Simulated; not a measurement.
# YbTl3 (Pm-3m): the equilibrium volume

At what volume is YbTl3 (Pm-3m) free of pressure? The start comes from a prototype table, not from a measured structure.

Computed with an electronic-structure code (DFT r²SCAN, scalar-relativistic, plane waves, PAW, unless a step's input says otherwise).

## (1) The system as given

Symmetry: Pm-3m, No. 221, cubic system. The conventional cell has a = 4.628 Å, b = 4.628 Å, c = 4.628 Å, α = 90.00°, β = 90.00°, γ = 90.00°. Yb (site symmetry m-3m) is surrounded by 12 Tl at 3.27 Å. Tl (site symmetry 4/mmm) has 4 Yb at 3.27 Å and 8 Tl at 3.27 Å in its first shell of neighbours.

As a file:

```cif
data_structure
_symmetry_space_group_name_H-M 'Pm-3m'
_symmetry_Int_Tables_number 221
_cell_length_a 4.6283
_cell_length_b 4.6283
_cell_length_c 4.6283
_cell_angle_alpha 90.000
_cell_angle_beta 90.000
_cell_angle_gamma 90.000
_cell_volume 99.15
loop_
_atom_site_label
_atom_site_type_symbol
_atom_site_symmetry_multiplicity
_atom_site_Wyckoff_symbol
_atom_site_fract_x
_atom_site_fract_y
_atom_site_fract_z
_atom_site_occupancy
Yb1 Yb 1 a 0.00000 0.00000 0.00000 1
Tl1 Tl 3 c 0.00000 0.50000 0.50000 1
```

## (2) At the starting volume (r²SCAN, 4×4×4 mesh)

Input file input.yaml:

```yaml
crystal:
  lattice:
    - [4.6283261, 0.0, 0.0]
    - [0.0, 4.6283261, 0.0]
    - [0.0, 0.0, 4.6283261]
  atoms:
    - { symbol: Yb, position: [0.0, 0.0, 0.0] }
    - { symbol: Tl, position: [0.0, 0.5, 0.5] }
    - { symbol: Tl, position: [0.5, 0.5, 0.0] }
    - { symbol: Tl, position: [0.5, 0.0, 0.5] }
basis:
  ecutwfc: 500
kpoints:
  mp_grid: { grid: [4, 4, 4] }
hamiltonian:
  xc: r2scan
scf:
  occupations: { method: gaussian, width: 0.1 }
output:
  forces: true
  stress: true
  eigenvalues: true
```

Run with:

```console
> dft run input.yaml --threads 8 --pin off --max-ram 14336MiB --backend cpu --events-out ev --progress --plain --runs-dir out
```

What it wrote, cut to the lines that bear on the results:

```text
Warning: RAYON_NUM_THREADS=8 ignored (pool sized by the plan → 8); use --threads N
[...]
Pseudopotentials: kind: paw
Pseudopotential: Yb, paw, valence charge 24, recommended cutoff 500 eV (meta_gga), Yb.paw
Pseudopotential: Tl, paw, valence charge 13, recommended cutoff 500 eV (meta_gga), Tl.paw
Functional definition: r2SCAN
[...]
Crystal: 4 atoms, lattice volume = 99.145 Å³
Basis set: ecut = 500 eV, 2517 PW (Γ), exchange–correlation on 144×144×144 points (64 copies of the dense FFT grid, shifted against one another)
Bands: 38, of which v1, the nominal top of the filled ones, is band 32 counted from 1 (31 counted from 0)
Symmetry: 48 space group operations
[...]
SCF converged after 14 iterations
Free energy (F): -48182.682476 eV
[...]
E sigma→0 (E₀):  -48182.667552 eV
Entropy (-TS):   -0.029847 eV (-7.462 meV/atom)
Fermi energy:    13.174413 eV
[...]
--- Forces (eV/Å), atoms counted from 1 ---
  atom   1  Yb    -0.00000000     0.00000000    -0.00000000
  atom   2  Tl     0.00000000     0.00000000     0.00000000
  atom   3  Tl     0.00000000    -0.00000000     0.00000000
  atom   4  Tl     0.00000000    -0.00000000    -0.00000000
[...]
--- Stress (GPa, compression-positive) ---
        4.542139      -0.000000       0.000000
        0.000000       4.542139       0.000000
        0.000000       0.000000       4.542139
  P = ⅓ Tr σ = 4.5421 GPa (45.421 kbar)
--- Band table (eV; the first three rows and the last of 10) ---
[...]
```

Run time: 2 s. Hardware: 8 threads of Arm Neoverse V1, shared host; peak memory 0.69 GiB.

In short: volume 24.786 Å³/atom, pressure 4.54 GPa, no gap.

[end of part 1 of 3]
